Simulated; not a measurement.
# BaC2: the cost of one run

Program: an electronic-structure code. Level of theory: DFT PBEsol, scalar-relativistic, plane waves, PAW. These are calculated values, not measurements.

## (1) The starting structure

Symmetry: I4/mmm, No. 139, tetragonal system. The conventional cell has a = 4.407 Å, b = 4.407 Å, c = 7.269 Å, α = 90.00°, β = 90.00°, γ = 90.00°. Ba (site symmetry 4/mmm) has 10 C at 3.00 to 3.18 Å as nearest neighbours. Around C (site symmetry 4mm) lie 1 C at 1.26 Å.

As a file:

```
CELL_PARAMETERS angstrom
-2.20352 2.20352 3.63449
2.20352 -2.20352 3.63449
2.20352 2.20352 -3.63449
ATOMIC_POSITIONS crystal
Ba 0.00000 0.00000 0.00000
C 0.58701 0.58701 0.00000
C 0.41299 0.41299 0.00000
```

The structure comes from the Materials Project (structure only).

## (2) A random distortion, cell strained

What differs from the listed cell: strain xx, yy, zz, yz, xz, xy = -0.2, +1.3, +0.8, -1.4, -3.0, -1.4 %; atoms moved by 0.03 Å root mean square, at most 0.04 Å.

input.yaml reads:

```yaml
crystal:
  lattice:
    - [-2.3369267323, 2.2112308626, 3.6992680034]
    - [2.1188571523, -2.3132147362, 3.6288875426]
    - [2.2773875948, 2.2536755988, -3.7610988026]
  atoms:
    - { symbol: Ba, position: [-0.0033353622, -0.0001745119, 0.0052121128] }
    - { symbol: C, position: [0.5873715813, 0.5900899579, -0.0040162994] }
    - { symbol: C, position: [0.4159615118, 0.4100845539, -0.0011980825] }
basis:
  ecutwfc: 420
kpoints:
  mp_grid: { grid: [10, 10, 10] }
hamiltonian:
  xc: pbesol
scf:
  occupations: { method: gaussian, width: 0.02 }
output:
  forces: true
  stress: true
  eigenvalues: true
  populations: true
```

Started as:

```bash
$ dft run input.yaml --threads 1 --pin off --max-ram 1331MiB --backend cpu --events-out ev --progress --plain --runs-dir out
```

What time and memory should one allow on 1 thread of an x86-64 CPU, shared host?

About 29 s, with a peak of 0.82 GiB.
